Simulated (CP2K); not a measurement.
# C2H9BO (SMILES C[BH-](C)[OH2+]): GFN2-xTB, part 2 of 2

CP2K 2026.2.

### 3 The distorted shape, same level

The input, molecule.xyz:

```xyz
13

C     -0.910802     0.749744    -0.978114
B     -0.068690    -0.457375    -0.256441
C      1.408311    -0.106410     0.193286
O     -0.935798    -0.782273     1.150714
H     -2.000932     0.508642    -1.098056
H     -0.844168     1.684347    -0.354511
H     -0.527314     1.015305    -1.968131
H     -0.178463    -1.508334    -0.876597
H      2.020141     0.118361    -0.693249
H      1.885930    -0.929783     0.741305
H      1.474005     0.826175     0.836239
H     -1.058713     0.118255     1.540089
H     -0.290265    -1.196159     1.710822
```

The input, job.inp:

```
&FORCE_EVAL
  METHOD QUICKSTEP
  &DFT
    &QS
      METHOD XTB
      EPS_DEFAULT 1.0E-10
      &XTB
        GFN_TYPE TBLITE
        &TBLITE
          METHOD GFN2
        &END
        CHECK_ATOMIC_CHARGES F
      &END
    &END
    &POISSON
      PERIODIC NONE
      POISSON_SOLVER ANALYTIC
    &END
    # SCF settings
    &SCF
      SCF_GUESS ATOMIC
      EPS_SCF 1.0E-07
      MAX_SCF 150
      ADDED_MOS 2
      &DIAGONALIZATION
        ALGORITHM STANDARD
      &END
      &MIXING
        METHOD DIRECT_P_MIXING
        ALPHA 0.4
      &END
      &SMEAR ON
        METHOD FERMI_DIRAC
        ELECTRONIC_TEMPERATURE [K] 300
      &END
    &END
    &PRINT
      &MOMENTS
        PERIODIC F
        REFERENCE COM
        MAX_MOMENT 1
      &END
      &MO ON
        ENERGIES T
        OCCUPATION_NUMBERS T
        NDIGITS 6
        &EACH
          QS_SCF 0
        &END
        ADD_LAST NUMERIC
      &END
      &HIRSHFELD OFF
      &END
    &END
  &END
  &SUBSYS
    &CELL
      ABC 14 13.2 13.7
      PERIODIC NONE
    &END
    &TOPOLOGY
      COORD_FILE_NAME molecule.xyz
      COORD_FILE_FORMAT XYZ
      &CENTER_COORDINATES
      &END
    &END
  &END
  &PRINT
    &FORCES ON
    &END
  &END
&END
&GLOBAL
  PROJECT_NAME job
  RUN_TYPE ENERGY_FORCE
  PRINT_LEVEL MEDIUM
&END
```

Started as:

```console
$ OMP_NUM_THREADS=1 cp2k.psmp -i job.inp > job.out 2>&1
```

The log of the run:

```text
CP2K| version string:                                       CP2K version 2026.2
 CP2K| Input file name                                                   job.inp

 GLOBAL| Basis set file name                                           BASIS_SET
 GLOBAL| Potential file name                                           POTENTIAL
 GLOBAL| Coordinate file name                                       molecule.xyz
 GLOBAL| Method name                                                        CP2K
 GLOBAL| Project name                                                        job
 GLOBAL| Run type                                                   ENERGY_FORCE
 GLOBAL| FFT library                                                       FFTW3
 GLOBAL| Diagonalization library                                       ScaLAPACK
 GLOBAL| Global print level                                               MEDIUM
 GLOBAL| Total number of message passing processes                             1
 GLOBAL| Number of threads for this process                                    1
 GLOBAL| CPU model name                                                  UNKNOWN

 CELL| Volume [angstrom^3]:                                          2531.760000
 CELL| Vector a [angstrom]:      14.000     0.000     0.000   |a| =    14.000000
 CELL| Vector b [angstrom]:       0.000    13.200     0.000   |b| =    13.200000
 CELL| Vector c [angstrom]:       0.000     0.000    13.700   |c| =    13.700000
 CELL| Angle (b,c), alpha [degree]:                                    90.000000
 CELL| Angle (a,c), beta  [degree]:                                    90.000000
 CELL| Angle (a,b), gamma [degree]:                                    90.000000
 CELL| Numerically orthorhombic:                                             YES
 CELL| Periodicity                                                          NONE

 GENERATE|  Preliminary Number of Bonds generated:                             0
 GENERATE|  Achieved consistency in connectivity generation.

                  #####   #####        #     #   #     #       #
                 #     # #     #      #    ##### #     #   # #####  ####
                 #     # #           #       #   ###   #       #   #    #
                 #     #  #####     #        #   #  #  #   #   #   ######
                 #   # #       #   #         #   #   # #   #   #   #
                 #    #  #     #  #          #   #  #  # # #   #    #   #
                  #### #  #####  #           #   ###   ##  #   #     ###

                                   GFN2-xTB
                                 Version 0.0

 xTB| Parameter file                                             xTB1_parameters
 xTB| Basis expansion STO-NG                                                   6
 xTB| Basis expansion STO-NG for Hydrogen                                      4
 xTB| Repulsive pair potential accuracy                               0.1000E-09
 xTB| Repulsive enhancement factor                                      0.000000
 xTB| Halogen interaction potential                                            T
 xTB| Halogen interaction potential cutoff radius                         20.000
 xTB| Nonbonded interactions                                                   F
 xTB| vdW potential type:                                              DFTD3(BJ)
 xTB| D3 Dispersion: Parameter                                         dftd3.dat
 xTB| Huckel constants ks kp kd                        1.850     2.250     2.000
 xTB| Huckel constants ksp k2sh                                  2.080     2.850
 xTB| Mataga-Nishimoto exponent                                            2.000
 xTB| Repulsion potential exponent                                         1.500
 xTB| Coordination number scaling kcn(s) kcn(p) kc     0.006    -0.003    -0.005
 xTB| Electronegativity scaling                                           -0.007
 xTB| Halogen potential scaling kxr kx2                          1.300     0.440
 xTB| SCC mixer:                                                       AUTO
 xTB| tblite accuracy:                                                 1.000E+00
 xTB| tblite SCC mixer damping:                                            0.400
 xTB| tblite SCC mixer iterations:                                           250
 xTB| tblite SCC mixer memory:                                               250
 xTB| tblite SCC mixer solver:                                         GVD
 xTB| tblite SCC mixer omega0:                                         1.000E-02
 xTB| tblite SCC mixer min weight:                                     1.000E+00
 xTB| tblite SCC mixer max weight:                                     1.000E+05
 xTB| tblite SCC mixer weight factor:                                  1.000E-02

 ATOMIC KIND INFORMATION

  1. Atomic kind: C                                     Number of atoms:       2

     Orbital Basis Set                                                 C _STO-4G

       Number of orbital shell sets:                                           2
       Number of orbital shells:                                               2
       Number of primitive Cartesian functions:                                8
       Number of Cartesian basis functions:                                    4
       Number of spherical basis functions:                                    4
       Norm type:                                                              3

     AE Potential information for                                         Carbon
       Gaussian exponent of the core charge distribution:               3.373250
       Electronic configuration (s p d ...):                       2   2   0   0

[... 98 lines left out ...]
 PW_GRID|   Bounds   3             -6       5                Points:          12
 PW_GRID| Volume element (a.u.^3)   9.887         Volume (a.u.^3)     17085.1636
 PW_GRID| Grid span                                                    FULLSPACE

 POISSON| Solver                                                        ANALYTIC
 POISSON| Periodicity                                                       NONE

 Extrapolation method: initial_guess

 Number of electrons:                                                         26
 Number of occupied orbitals:                                                 13
 Number of molecular orbitals:                                                25

 Number of orbital functions:                                                 25
 Number of independent orbital functions:                                     25

 SCF WAVEFUNCTION OPTIMIZATION

  Step     Update method      Time    Convergence         Total energy    Change
  ------------------------------------------------------------------------------
     1 TBLite/Diag 0.40E+00    0.0     0.72080157       -13.6891461921 -1.37E+01
     2 TBLite/Diag 0.40E+00    0.0     0.68132736       -14.0358036341 -3.47E-01
     3 TBLite/Diag 0.40E+00    0.0     0.19903724       -14.1438176260 -1.08E-01
     4 TBLite/Diag 0.40E+00    0.0     0.00911784       -14.1440650619 -2.47E-04
     5 TBLite/Diag 0.40E+00    0.0     0.00753386       -14.1440820771 -1.70E-05
     6 TBLite/Diag 0.40E+00    0.0     0.00099627       -14.1440892469 -7.17E-06
     7 TBLite/Diag 0.40E+00    0.0     0.00086209       -14.1440898701 -6.23E-07
     8 TBLite/Diag 0.40E+00    0.0     0.00022732       -14.1440900407 -1.71E-07
     9 TBLite/Diag 0.40E+00    0.0     0.00002244       -14.1440900416 -8.61E-10
    10 TBLite/Diag 0.40E+00    0.0     0.00000956       -14.1440900416 -8.06E-11
    11 TBLite/Diag 0.40E+00    0.0     0.00000298       -14.1440900417 -7.96E-12
    12 TBLite/Diag 0.40E+00    0.0     0.00000281       -14.1440900417 -2.18E-11
    13 TBLite/Diag 0.40E+00    0.0     0.00000025       -14.1440900417 -1.28E-13
    14 TBLite/Diag 0.40E+00    0.0     0.00000008       -14.1440900417 -8.88E-15

  *** SCF run converged in    14 steps ***

  Core Hamiltonian energy:                                    -14.35319481328847
  Repulsive potential energy:                                   0.14532906928364
  Electrostatic energy:                                         0.06952535334690
  Self-consistent dispersion energy:                           -0.00575703598862
  Non-self consistent dispersion energy:                        0.00000738496883
  Correction for halogen bonding:                               0.00000000000000
  Electronic entropic energy:                                  -0.00000000000000
  Fermi energy:                                                -0.07331548798781

  Total energy:                                               -14.14409004167773
  Total energy (extrapolated to T->0):                        -14.14409004167773

 MULLIKEN POPULATION ANALYSIS

  # Atom   Element   Kind        Atomic population                    Net charge
       1     C          1                 4.178435                     -0.178435
       3     C          1                 4.183801                     -0.183801
       2     B          2                 2.783890                      0.216110
[... 9 lines of this table left out ...]
      13     H          4                 0.668516                      0.331484
 # Total charge                          26.000000                      0.000000

 TB_DIPOLE| Dipole type                                             non-periodic
 TB_DIPOLE| Ref. Point [Bohr]      12.91796106      12.01907094      13.37855799
 TB_DIPOLE| Moment [a.u.]          -0.31401206      -0.15077329       1.48995139
 TB_DIPOLE| Moment [Debye]         -0.79813897      -0.38322745       3.78707834
 TB_DIPOLE| Derivative [a.u.]       0.00000000       0.00000000       0.00000000

 MO| EIGENVALUES AND OCCUPATION NUMBERS
 MO|
 MO|  Index      Eigenvalue [a.u.]        Eigenvalue [eV]             Occupation
 MO|      1              -0.738535             -20.096568               2.000000
 MO|      2              -0.624157             -16.984165               2.000000
 MO|      3              -0.589103             -16.030312               2.000000
[... 21 lines of this table left out ...]
 MO|     25               0.360415               9.807394               0.000000
 MO| Sum:                                                              26.000000
 MO| E(Fermi):           -0.073315 a.u.         -1.995016 eV
 MO| Band gap:            0.326207 a.u.          8.876539 eV

 ENERGY| Total FORCE_EVAL ( QS ) energy [hartree]            -14.144090041677728

 FORCES| Atomic forces [hartree/bohr]
 FORCES|   Atom     x               y               z               |f|
 FORCES|      1 -8.58741189E-03  9.75213204E-03  1.35193962E-02   1.87515812E-02
 FORCES|      2 -2.03515368E-02 -1.18598324E-02 -2.59621001E-02   3.50552609E-02
 FORCES|      3  1.37933210E-02  2.08793644E-02  1.03399127E-02   2.70761400E-02
[... 10 lines of this table left out ...]
 FORCES| Sum    -4.51028104E-17 -1.21430643E-17  3.81639165E-17
 FORCES| Total atomic force                                       6.03175102E-17

 MEMORY| Estimated peak process memory [MiB]                                 140

 -------------------------------------------------------------------------------
 ----                             MULTIGRID INFO                            ----
 -------------------------------------------------------------------------------
 total grid count     :           756              cutoff [a.u.]            1.00

 -------------------------------------------------------------------------------
 -                                                                             -
 -                                T I M I N G                                  -
 -                                                                             -
 -------------------------------------------------------------------------------
 SUBROUTINE                       CALLS  ASD         SELF TIME        TOTAL TIME
                                MAXIMUM       AVERAGE  MAXIMUM  AVERAGE  MAXIMUM
 CP2K                                 1  1.0    0.002    0.002    0.036    0.036
 qs_forces                            1  2.0    0.000    0.000    0.029    0.029
 qs_energies                          1  3.0    0.000    0.000    0.027    0.027
 scf_env_do_scf                       1  4.0    0.000    0.000    0.023    0.023
 scf_env_do_scf_inner_loop           14  5.0    0.003    0.003    0.023    0.023
 qs_scf_new_mos                      14  6.0    0.000    0.000    0.013    0.013
 cp_dbcsr_plus_fm_fm_t               16  7.9    0.000    0.000    0.008    0.008
 calculate_dm_sparse                 15  7.0    0.000    0.000    0.008    0.008
 dbcsr_multiply_generic              16  8.9    0.000    0.000    0.006    0.006
 rebuild_ks_matrix                   15  6.8    0.000    0.000    0.006    0.006
 build_tblite_ks_matrix              15  7.8    0.005    0.005    0.006    0.006
 qs_ks_update_qs_env                 14  6.0    0.000    0.000    0.005    0.005
 copy_dbcsr_to_fm                    29  7.4    0.000    0.000    0.003    0.003
 make_m2s                            32  9.9    0.000    0.000    0.003    0.003
 dbcsr_complete_redistribute         61  9.2    0.002    0.002    0.003    0.003
 -------------------------------------------------------------------------------

 -------------------------------------------------------------------------------
```

Run time: 0.24 s. Hardware: 1 thread of Arm Neoverse V2, shared host.

### 4 What came out

The summary covers parts 1 to 2.

At GFN2-xTB:

| quantity | value |
| --- | --- |
| first shape: total energy | -14.14982 Eh |
| first shape: dipole moment (from atomic charges alone) | 3.57 D |
| first shape: HOMO energy | -10.15 eV |
| first shape: LUMO energy | -1.46 eV |
| first shape: HOMO–LUMO gap | 8.68 eV |
| first shape: largest force on an atom | 0.035 eV/Å |
| distorted shape: total energy | -14.14409 Eh |
| distorted shape: dipole moment (from atomic charges alone) | 3.89 D |
| distorted shape: HOMO energy | -9.98 eV |
| distorted shape: LUMO energy | -1.10 eV |
| distorted shape: HOMO–LUMO gap | 8.88 eV |
| distorted shape: largest force on an atom | 1.803 eV/Å |
| energy change with the atoms displaced | 0.156 eV |

In words: With the atoms displaced the energy rises by 0.16 eV (15.0 kJ/mol). The dipole (first shape) comes from point charges on the atoms alone, without atomic dipoles, so it is partial. The dipole (distorted shape) comes from point charges on the atoms alone, without atomic dipoles, so it is partial.
